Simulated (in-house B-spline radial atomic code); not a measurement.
# Ac³⁺: a fraction of an electron removed from 5p

Aim: the energy of Ac³⁺ as a fraction of an electron is removed from 5p, to see how far it bends away from a straight line.

Program: in-house B-spline radial atomic code version 1. Level of theory: scalar-relativistic (spin-free one-electron X2C) OLYP, spin-polarised, spherical fractional occupations, Fermi nucleus, basis-set limit. These are calculated values, not measurements, unless marked.

## 1. Starting point

```
element       : actinium (Z = 89)
charge        : +3
electrons     : 86
configuration : [Xe] 4f14 5d10 6s2 6p6
Hamiltonian   : scalar-relativistic (X2C)
nucleus       : Fermi, rms radius 5.670 fm
```

The outer shells:

[Xe] 4f14 5d10 6s2 6p6
```
[Xe] core
4f [↑↓][↑↓][↑↓][↑↓][↑↓][↑↓][↑↓]
5d [↑↓][↑↓][↑↓][↑↓][↑↓]
6s [↑↓]
6p [↑↓][↑↓][↑↓]
```

Where spins are not typed, each open shell is filled with up spins first.

## 2. The start, at fraction 0

Settings of the run:

```ini
Z = 89
electrons = 86.0
configuration = [Xe] 4f14 5d10 6s2 6p6
hamiltonian = x2c
method = optx,lyp
spin_polarised = True
nucleus = fermi
rms_radius = 5.669742287528599
mass_number = 227
atomic_mass = 227.027750594
speed_of_light = 137.035999084
```

The program writes no log. Results of the run, from its result record (rounded, main fields):

```text
status: converged
scf [iteration, energy, orbital gradient]:
  - [1, -25715.7404171, 1.23]
  - [2, -25718.5679777, 0.167]
  - [3, -25719.0753559, 0.0424]
  - [4, -25719.1153599, 0.0169]
  - [5, -25719.1185544, 0.00477]
  - [6, -25719.1192166, 0.000928]
  - [7, -25719.1192372, 0.000106]
  - [8, -25719.1192375, 2.65e-05]
  - [9, -25719.1192375, 2.21e-06]
  - [10, -25719.1192375, 1.38e-07]
energy [hartree]: {"total": -25719.1192375, "kinetic": 30982.9549919, "nuclear": -65868.5553916, "coulomb": 9631.504413, "xc": -465.023250799}
orbitals [hartree, bohr; up spins, the down spins are equal]:
  - ["name", "occ", "eps", "<r>", "<r^2>", "<1/r>", "r_max"]
  - ["1s up", 1.0, -3915.9352, 0.013413, 0.00025849, 132.4, 0.007556]
  - ["2s up", 1.0, -723.74514, 0.059224, 0.0042273, 31.533, 0.050591]
  - ["2p up", 3.0, -612.55604, 0.054827, 0.0036996, 23.696, 0.042204]
  - ["3s up", 1.0, -181.21075, 0.15462, 0.027516, 11.179, 0.14372]
  - ["3p up", 3.0, -149.88738, 0.15762, 0.028941, 9.1341, 0.14495]
  - ["3d up", 5.0, -119.38656, 0.14409, 0.024284, 8.3142, 0.11857]
  - ["4s up", 1.0, -45.656715, 0.33763, 0.12883, 4.6916, 0.32098]
  - ["4p up", 3.0, -35.332371, 0.36101, 0.14819, 3.9594, 0.34014]
  - ["4d up", 5.0, -23.922482, 0.3772, 0.16393, 3.52, 0.34492]
  - ["5s up", 1.0, -10.437229, 0.71454, 0.5709, 2.0212, 0.67501]
  - ["5p up", 3.0, -7.2949759, 0.80151, 0.7213, 1.7019, 0.74659]
  - ["4f up", 7.0, -11.900227, 0.37847, 0.16854, 3.1564, 0.30176]
  - ["5d up", 5.0, -3.7555452, 0.95925, 1.0465, 1.3774, 0.85676]
  - ["6s up", 1.0, -2.2789548, 1.5881, 2.8107, 0.83967, 1.4625]
  - ["6p up", 3.0, -1.5211254, 1.9112, 4.0878, 0.67518, 1.7292]
sum_r [bohr^k]: {"-1": 776.6295, "1": 45.55561, "2": 51.73079}
```

It took 0.37 s on 1 thread, shared host.

## 3. 0.05 electron removed from 5p

Changes to the settings of step 2:

```diff
@@ -1,4 +1,4 @@
 Z = 89
-electrons = 86.0
-configuration = [Xe] 4f14 5d10 6s2 6p6
+electrons = 85.95
+configuration = [Kr] 4d10 4f14 5s2 5p5.95 5d10 6s2 6p6
 hamiltonian = x2c
```

From the record:

```text
status: converged
scf [iteration, energy, orbital gradient]:
  - [1, -25715.3043974, 1.24]
  - [2, -25718.1807218, 0.17]
  - [3, -25718.7085292, 0.0432]
  - [4, -25718.7495815, 0.0169]
  - [5, -25718.7528573, 0.00508]
  - [6, -25718.7535378, 0.00091]
  - [7, -25718.7535578, 0.000144]
  - [8, -25718.7535582, 2.91e-05]
  - [9, -25718.7535582, 2.19e-06]
  - [10, -25718.7535582, 1.44e-07]
energy [hartree]: {"total": -25718.7535582, "kinetic": 30982.5464868, "nuclear": -65864.2876516, "coulomb": 9627.95438874, "xc": -464.96678214}
orbitals [hartree, bohr; first row names the columns]:
  - ["name", "occ", "eps", "<r>"]
  - ["1s up", 1.0, -3915.9833, 0.013413]
  - ["1s down", 1.0, -3915.9828, 0.013413]
  - ["2s up", 1.0, -723.79115, 0.059223]
  - ["2s down", 1.0, -723.79088, 0.059223]
  - ["2p up", 3.0, -612.60225, 0.054827]
  - ["2p down", 3.0, -612.60182, 0.054827]
  - ["3s up", 1.0, -181.25577, 0.15462]
  - ["3s down", 1.0, -181.25546, 0.15462]
  - ["3p up", 3.0, -149.93242, 0.15762]
  - ["3p down", 3.0, -149.93207, 0.15762]
  - ["3d up", 5.0, -119.4316, 0.14409]
  - ["3d down", 5.0, -119.43127, 0.14409]
  - ["4s up", 1.0, -45.700944, 0.33763]
  - ["4s down", 1.0, -45.70048, 0.33763]
  - ["4p up", 3.0, -35.376493, 0.361]
  - ["4p down", 3.0, -35.376003, 0.361]
  - ["4d up", 5.0, -23.966503, 0.37719]
  - ["4d down", 5.0, -23.96594, 0.37718]
  - ["4f up", 7.0, -11.944174, 0.37844]
  - ["4f down", 7.0, -11.943526, 0.37843]
  - ["5s up", 1.0, -10.478223, 0.71438]
  - ["5s down", 1.0, -10.475938, 0.71439]
  - ["5p up", 3.0, -7.3344252, 0.80119]
  - ["5p down", 2.95, -7.332208, 0.80123]
  - ["5d up", 5.0, -3.7920956, 0.95832]
  - ["5d down", 5.0, -3.7903104, 0.95847]
  - ["6s up", 1.0, -2.3059431, 1.5854]
  - ["6s down", 1.0, -2.3056751, 1.5855]
  - ["6p up", 3.0, -1.5449228, 1.906]
  - ["6p down", 3.0, -1.5447766, 1.9062]
sum_r [bohr^k]: {"-1": 776.5817, "1": 45.46864, "2": 51.51656}
energy_minus_base [hartree]: 0.365679288
```

Wall time 0.25 s (1 thread, shared host).

energy_minus_base is the energy less that of the reference run.

## 4. 0.24 electron removed from 5p

Changes to the settings of step 3:

```diff
@@ -1,4 +1,4 @@
 Z = 89
-electrons = 85.95
-configuration = [Kr] 4d10 4f14 5s2 5p5.95 5d10 6s2 6p6
+electrons = 85.76
+configuration = [Kr] 4d10 4f14 5s2 5p5.76 5d10 6s2 6p6
 hamiltonian = x2c
```

From the record:

```text
status: converged
scf [iteration, energy, orbital gradient]:
  - [1, -25713.6010214, 1.24]
  - [2, -25716.6814112, 0.183]
  - [3, -25717.2971023, 0.0462]
  - [4, -25717.34255, 0.017]
  - [5, -25717.3461706, 0.00532]
  - [6, -25717.346926, 0.00087]
  - [7, -25717.3469454, 0.000154]
  - [8, -25717.3469458, 2.75e-05]
  - [9, -25717.3469458, 2e-06]
  - [10, -25717.3469458, 1.36e-07]
energy [hartree]: {"total": -25717.3469458, "kinetic": 30980.9760343, "nuclear": -65847.9741712, "coulomb": 9614.40276499, "xc": -464.751573888}
orbitals [hartree, bohr; first row names the columns]:
  - ["name", "occ", "eps", "<r>"]
  - ["1s up", 1.0, -3916.1668, 0.013413]
  - ["1s down", 1.0, -3916.1646, 0.013413]
  - ["2s up", 1.0, -723.96699, 0.059223]
  - ["2s down", 1.0, -723.96571, 0.059223]
  - ["2p up", 3.0, -612.77889, 0.054827]
  - ["2p down", 3.0, -612.77684, 0.054827]
  - ["3s up", 1.0, -181.42783, 0.15462]
  - ["3s down", 1.0, -181.42635, 0.15462]
  - ["3p up", 3.0, -150.10456, 0.15762]
  - ["3p down", 3.0, -150.10287, 0.15762]
  - ["3d up", 5.0, -119.60373, 0.14409]
  - ["3d down", 5.0, -119.60213, 0.14409]
  - ["4s up", 1.0, -45.86996, 0.33762]
  - ["4s down", 1.0, -45.867729, 0.33762]
  - ["4p up", 3.0, -35.545095, 0.36099]
  - ["4p down", 3.0, -35.542738, 0.36098]
  - ["4d up", 5.0, -24.134722, 0.37716]
  - ["4d down", 5.0, -24.132013, 0.37713]
  - ["4f up", 7.0, -12.112109, 0.37836]
  - ["4f down", 7.0, -12.108987, 0.3783]
  - ["5s up", 1.0, -10.634836, 0.71376]
  - ["5s down", 1.0, -10.623793, 0.71379]
  - ["5p up", 3.0, -7.4851524, 0.79998]
  - ["5p down", 2.76, -7.4744299, 0.80017]
  - ["5d up", 5.0, -3.9318296, 0.95485]
  - ["5d down", 5.0, -3.9231747, 0.95553]
  - ["6s up", 1.0, -2.4092339, 1.5752]
  - ["6s down", 1.0, -2.4079247, 1.5759]
  - ["6p up", 3.0, -1.6361285, 1.8869]
  - ["6p down", 3.0, -1.6354029, 1.8876]
sum_r [bohr^k]: {"-1": 776.3989, "1": 45.1419, "2": 50.72218}
energy_minus_base [hartree]: 1.77229166
```

Run time: 0.25 s. Hardware: 1 thread, shared host.

## 5. 0.31 electron removed from 5p

Changes to the settings of step 4:

```diff
@@ -1,4 +1,4 @@
 Z = 89
-electrons = 85.76
-configuration = [Kr] 4d10 4f14 5s2 5p5.76 5d10 6s2 6p6
+electrons = 85.69
+configuration = [Kr] 4d10 4f14 5s2 5p5.69 5d10 6s2 6p6
 hamiltonian = x2c
```

From the record:

```text
status: converged
scf [iteration, energy, orbital gradient]:
  - [1, -25712.9534968, 1.24]
  - [2, -25716.1177643, 0.188]
  - [3, -25716.7700739, 0.0473]
  - [4, -25716.8173233, 0.017]
  - [5, -25716.8210872, 0.0054]
  - [6, -25716.821873, 0.000875]
  - [7, -25716.8218921, 0.000159]
  - [8, -25716.8218926, 2.69e-05]
  - [9, -25716.8218926, 1.93e-06]
  - [10, -25716.8218926, 1.33e-07]
energy [hartree]: {"total": -25716.8218926, "kinetic": 30980.3901789, "nuclear": -65841.9260214, "coulomb": 9609.38599587, "xc": -464.672045978}
orbitals [hartree, bohr; first row names the columns]:
  - ["name", "occ", "eps", "<r>"]
  - ["1s up", 1.0, -3916.2349, 0.013413]
  - ["1s down", 1.0, -3916.232, 0.013413]
  - ["2s up", 1.0, -724.03219, 0.059223]
  - ["2s down", 1.0, -724.03052, 0.059223]
  - ["2p up", 3.0, -612.84438, 0.054827]
  - ["2p down", 3.0, -612.84172, 0.054827]
  - ["3s up", 1.0, -181.49161, 0.15462]
  - ["3s down", 1.0, -181.4897, 0.15462]
  - ["3p up", 3.0, -150.16837, 0.15762]
  - ["3p down", 3.0, -150.16619, 0.15762]
  - ["3d up", 5.0, -119.66754, 0.14409]
  - ["3d down", 5.0, -119.66546, 0.14409]
  - ["4s up", 1.0, -45.932602, 0.33762]
  - ["4s down", 1.0, -45.929718, 0.33761]
  - ["4p up", 3.0, -35.607584, 0.36098]
  - ["4p down", 3.0, -35.604535, 0.36097]
  - ["4d up", 5.0, -24.197067, 0.37715]
  - ["4d down", 5.0, -24.193564, 0.37711]
  - ["4f up", 7.0, -12.174348, 0.37833]
  - ["4f down", 7.0, -12.17031, 0.37825]
  - ["5s up", 1.0, -10.692864, 0.71354]
  - ["5s down", 1.0, -10.678562, 0.71357]
  - ["5p up", 3.0, -7.5410057, 0.79954]
  - ["5p down", 2.69, -7.5271169, 0.79978]
  - ["5d up", 5.0, -3.9836415, 0.95358]
  - ["5d down", 5.0, -3.972421, 0.95446]
  - ["6s up", 1.0, -2.4475776, 1.5715]
  - ["6s down", 1.0, -2.4458756, 1.5724]
  - ["6p up", 3.0, -1.6700359, 1.8801]
  - ["6p down", 3.0, -1.6690873, 1.881]
sum_r [bohr^k]: {"-1": 776.3312, "1": 45.02298, "2": 50.43704}
energy_minus_base [hartree]: 2.29734489
```

Run time: 0.25 s. Hardware: 1 thread, shared host.

## 6. 0.45 electron removed from 5p

Changes to the settings of step 5:

```diff
@@ -1,4 +1,4 @@
 Z = 89
-electrons = 85.69
-configuration = [Kr] 4d10 4f14 5s2 5p5.69 5d10 6s2 6p6
+electrons = 85.55
+configuration = [Kr] 4d10 4f14 5s2 5p5.55 5d10 6s2 6p6
 hamiltonian = x2c
```

From the record:

```text
status: converged
scf [iteration, energy, orbital gradient]:
  - [1, -25711.6277398, 1.24]
  - [2, -25714.9715155, 0.201]
  - [3, -25715.7045993, 0.0497]
  - [4, -25715.7557494, 0.0171]
  - [5, -25715.7598248, 0.00559]
  - [6, -25715.7606757, 0.000885]
  - [7, -25715.7606944, 0.000168]
  - [8, -25715.760695, 2.56e-05]
  - [9, -25715.760695, 1.79e-06]
  - [10, -25715.760695, 1.28e-07]
energy [hartree]: {"total": -25715.760695, "kinetic": 30979.2066601, "nuclear": -65829.7693002, "coulomb": 9599.31456636, "xc": -464.512621321}
orbitals [hartree, bohr; first row names the columns]:
  - ["name", "occ", "eps", "<r>"]
  - ["1s up", 1.0, -3916.3717, 0.013413]
  - ["1s down", 1.0, -3916.3674, 0.013413]
  - ["2s up", 1.0, -724.16322, 0.059223]
  - ["2s down", 1.0, -724.1608, 0.059223]
  - ["2p up", 3.0, -612.97601, 0.054827]
  - ["2p down", 3.0, -612.97214, 0.054827]
  - ["3s up", 1.0, -181.61979, 0.15462]
  - ["3s down", 1.0, -181.61701, 0.15462]
  - ["3p up", 3.0, -150.2966, 0.15762]
  - ["3p down", 3.0, -150.29344, 0.15762]
  - ["3d up", 5.0, -119.79577, 0.14409]
  - ["3d down", 5.0, -119.79275, 0.14409]
  - ["4s up", 1.0, -46.05848, 0.33761]
  - ["4s down", 1.0, -46.054285, 0.3376]
  - ["4p up", 3.0, -35.733149, 0.36097]
  - ["4p down", 3.0, -35.728716, 0.36095]
  - ["4d up", 5.0, -24.322343, 0.37713]
  - ["4d down", 5.0, -24.317246, 0.37708]
  - ["4f up", 7.0, -12.299411, 0.37827]
  - ["4f down", 7.0, -12.293534, 0.37815]
  - ["5s up", 1.0, -10.809439, 0.71308]
  - ["5s down", 1.0, -10.78857, 0.71312]
  - ["5p up", 3.0, -7.6532225, 0.79865]
  - ["5p down", 2.55, -7.632947, 0.799]
  - ["5d up", 5.0, -4.0877897, 0.95108]
  - ["5d down", 5.0, -4.0713809, 0.95234]
  - ["6s up", 1.0, -2.5247235, 1.5642]
  - ["6s down", 1.0, -2.5222214, 1.5655]
  - ["6p up", 3.0, -1.7383355, 1.8667]
  - ["6p down", 3.0, -1.7369252, 1.868]
sum_r [bohr^k]: {"-1": 776.195, "1": 44.78737, "2": 49.87827}
energy_minus_base [hartree]: 3.35854248
```

It took 0.24 s on 1 thread, shared host.

## 7. 0.5 electron removed from 5p

Changes to the settings of step 6:

```diff
@@ -1,4 +1,4 @@
 Z = 89
-electrons = 85.55
-configuration = [Kr] 4d10 4f14 5s2 5p5.55 5d10 6s2 6p6
+electrons = 85.5
+configuration = [Kr] 4d10 4f14 5s2 5p5.5 5d10 6s2 6p6
 hamiltonian = x2c
```

From the record:

```text
status: converged
scf [iteration, energy, orbital gradient]:
  - [1, -25711.1425882, 1.24]
  - [2, -25714.555991, 0.206]
  - [3, -25715.3203511, 0.0506]
  - [4, -25715.3730075, 0.0171]
  - [5, -25715.3772044, 0.0057]
  - [6, -25715.3780802, 0.000888]
  - [7, -25715.3780988, 0.000172]
  - [8, -25715.3780994, 2.51e-05]
  - [9, -25715.3780995, 1.74e-06]
  - [10, -25715.3780995, 1.26e-07]
energy [hartree]: {"total": -25715.3780995, "kinetic": 30978.7801456, "nuclear": -65825.4082576, "coulomb": 9595.70558146, "xc": -464.455568889}
orbitals [hartree, bohr; first row names the columns]:
  - ["name", "occ", "eps", "<r>"]
  - ["1s up", 1.0, -3916.4207, 0.013413]
  - ["1s down", 1.0, -3916.416, 0.013413]
  - ["2s up", 1.0, -724.21022, 0.059223]
  - ["2s down", 1.0, -724.20753, 0.059223]
  - ["2p up", 3.0, -613.02323, 0.054827]
  - ["2p down", 3.0, -613.01892, 0.054827]
  - ["3s up", 1.0, -181.66577, 0.15462]
  - ["3s down", 1.0, -181.66268, 0.15462]
  - ["3p up", 3.0, -150.3426, 0.15762]
  - ["3p down", 3.0, -150.33908, 0.15762]
  - ["3d up", 5.0, -119.84177, 0.14409]
  - ["3d down", 5.0, -119.83841, 0.14408]
  - ["4s up", 1.0, -46.103626, 0.33761]
  - ["4s down", 1.0, -46.098962, 0.3376]
  - ["4p up", 3.0, -35.778182, 0.36096]
  - ["4p down", 3.0, -35.773253, 0.36094]
  - ["4d up", 5.0, -24.367272, 0.37712]
  - ["4d down", 5.0, -24.361604, 0.37706]
  - ["4f up", 7.0, -12.344264, 0.37825]
  - ["4f down", 7.0, -12.337727, 0.37812]
  - ["5s up", 1.0, -10.851238, 0.71292]
  - ["5s down", 1.0, -10.828007, 0.71297]
  - ["5p up", 3.0, -7.6934627, 0.79834]
  - ["5p down", 2.5, -7.6708885, 0.79872]
  - ["5d up", 5.0, -4.1251529, 0.95019]
  - ["5d down", 5.0, -4.1068724, 0.95158]
  - ["6s up", 1.0, -2.5524221, 1.5617]
  - ["6s down", 1.0, -2.5496294, 1.563]
  - ["6p up", 3.0, -1.7628831, 1.862]
  - ["6p down", 3.0, -1.7613029, 1.8634]
sum_r [bohr^k]: {"-1": 776.1461, "1": 44.70393, "2": 49.68231}
energy_minus_base [hartree]: 3.74113803
```

Run time: 0.24 s. Hardware: 1 thread, shared host.

## 8. 0.62 electron removed from 5p

Changes to the settings of step 7:

```diff
@@ -1,4 +1,4 @@
 Z = 89
-electrons = 85.5
-configuration = [Kr] 4d10 4f14 5s2 5p5.5 5d10 6s2 6p6
+electrons = 85.38
+configuration = [Kr] 4d10 4f14 5s2 5p5.38 5d10 6s2 6p6
 hamiltonian = x2c
```

From the record:

```text
status: converged
scf [iteration, energy, orbital gradient]:
  - [1, -25709.9534954, 1.24]
  - [2, -25713.5451735, 0.221]
  - [3, -25714.3901262, 0.0528]
  - [4, -25714.4466463, 0.0172]
  - [5, -25714.4511567, 0.00597]
  - [6, -25714.4520961, 0.000897]
  - [7, -25714.4521143, 0.000182]
  - [8, -25714.4521151, 2.39e-05]
  - [9, -25714.4521152, 1.63e-06]
  - [10, -25714.4521152, 1.22e-07]
energy [hartree]: {"total": -25714.4521152, "kinetic": 30977.7482521, "nuclear": -65814.9006058, "coulomb": 9587.01864507, "xc": -464.318406535}
orbitals [hartree, bohr; first row names the columns]:
  - ["name", "occ", "eps", "<r>"]
  - ["1s up", 1.0, -3916.5389, 0.013413]
  - ["1s down", 1.0, -3916.5331, 0.013413]
  - ["2s up", 1.0, -724.32347, 0.059223]
  - ["2s down", 1.0, -724.32013, 0.059223]
  - ["2p up", 3.0, -613.13699, 0.054827]
  - ["2p down", 3.0, -613.13164, 0.054827]
  - ["3s up", 1.0, -181.77653, 0.15462]
  - ["3s down", 1.0, -181.77269, 0.15462]
  - ["3p up", 3.0, -150.45341, 0.15762]
  - ["3p down", 3.0, -150.44904, 0.15762]
  - ["3d up", 5.0, -119.95258, 0.14408]
  - ["3d down", 5.0, -119.94841, 0.14408]
  - ["4s up", 1.0, -46.212378, 0.3376]
  - ["4s down", 1.0, -46.206586, 0.33759]
  - ["4p up", 3.0, -35.886662, 0.36095]
  - ["4p down", 3.0, -35.880539, 0.36093]
  - ["4d up", 5.0, -24.4755, 0.3771]
  - ["4d down", 5.0, -24.468457, 0.37703]
  - ["4f up", 7.0, -12.452306, 0.37819]
  - ["4f down", 7.0, -12.444182, 0.37803]
  - ["5s up", 1.0, -10.951908, 0.71253]
  - ["5s down", 1.0, -10.92297, 0.71259]
  - ["5p up", 3.0, -7.7903839, 0.79758]
  - ["5p down", 2.38, -7.7622534, 0.79805]
  - ["5d up", 5.0, -4.2151789, 0.94807]
  - ["5d down", 5.0, -4.1923655, 0.94979]
  - ["6s up", 1.0, -2.619209, 1.5556]
  - ["6s down", 1.0, -2.6157089, 1.5572]
  - ["6p up", 3.0, -1.8221254, 1.8509]
  - ["6p down", 3.0, -1.8201265, 1.8527]
sum_r [bohr^k]: {"-1": 776.0284, "1": 44.50515, "2": 49.21939}
energy_minus_base [hartree]: 4.66712234
```

Wall time 0.24 s (1 thread, shared host).

## 9. 0.7 electron removed from 5p

Changes to the settings of step 8:

```diff
@@ -1,4 +1,4 @@
 Z = 89
-electrons = 85.38
-configuration = [Kr] 4d10 4f14 5s2 5p5.38 5d10 6s2 6p6
+electrons = 85.3
+configuration = [Kr] 4d10 4f14 5s2 5p5.3 5d10 6s2 6p6
 hamiltonian = x2c
```

From the record:

```text
status: converged
scf [iteration, energy, orbital gradient]:
  - [1, -25709.140094, 1.23]
  - [2, -25712.8605935, 0.231]
  - [3, -25713.7636422, 0.0544]
  - [4, -25713.8229479, 0.0173]
  - [5, -25713.8276865, 0.00615]
  - [6, -25713.8286712, 0.000903]
  - [7, -25713.8286894, 0.000189]
  - [8, -25713.8286903, 2.32e-05]
  - [9, -25713.8286903, 1.55e-06]
  - [10, -25713.8286903, 1.2e-07]
energy [hartree]: {"total": -25713.8286903, "kinetic": 30977.053824, "nuclear": -65807.8634818, "coulomb": 9581.20775357, "xc": -464.226786027}
orbitals [hartree, bohr; first row names the columns]:
  - ["name", "occ", "eps", "<r>"]
  - ["1s up", 1.0, -3916.6181, 0.013413]
  - ["1s down", 1.0, -3916.6115, 0.013413]
  - ["2s up", 1.0, -724.39931, 0.059223]
  - ["2s down", 1.0, -724.39554, 0.059223]
  - ["2p up", 3.0, -613.21318, 0.054826]
  - ["2p down", 3.0, -613.20713, 0.054827]
  - ["3s up", 1.0, -181.8507, 0.15462]
  - ["3s down", 1.0, -181.84636, 0.15462]
  - ["3p up", 3.0, -150.52761, 0.15762]
  - ["3p down", 3.0, -150.52267, 0.15762]
  - ["3d up", 5.0, -120.02679, 0.14408]
  - ["3d down", 5.0, -120.02207, 0.14408]
  - ["4s up", 1.0, -46.285192, 0.33759]
  - ["4s down", 1.0, -46.278646, 0.33759]
  - ["4p up", 3.0, -35.959292, 0.36095]
  - ["4p down", 3.0, -35.952372, 0.36092]
  - ["4d up", 5.0, -24.54796, 0.37708]
  - ["4d down", 5.0, -24.539998, 0.37701]
  - ["4f up", 7.0, -12.524642, 0.37816]
  - ["4f down", 7.0, -12.515456, 0.37797]
  - ["5s up", 1.0, -11.019294, 0.71227]
  - ["5s down", 1.0, -10.986521, 0.71233]
  - ["5p up", 3.0, -7.8552652, 0.79708]
  - ["5p down", 2.3, -7.8233993, 0.79761]
  - ["5d up", 5.0, -4.275471, 0.94667]
  - ["5d down", 5.0, -4.2496033, 0.9486]
  - ["6s up", 1.0, -2.6639744, 1.5515]
  - ["6s down", 1.0, -2.6599947, 1.5534]
  - ["6p up", 3.0, -1.8618751, 1.8437]
  - ["6p down", 3.0, -1.8595885, 1.8456]
sum_r [bohr^k]: {"-1": 775.9495, "1": 44.37375, "2": 48.9164}
energy_minus_base [hartree]: 5.29054721
```

Run time: 0.24 s. Hardware: 1 thread, shared host.

(Continued in part 2 of 2.)
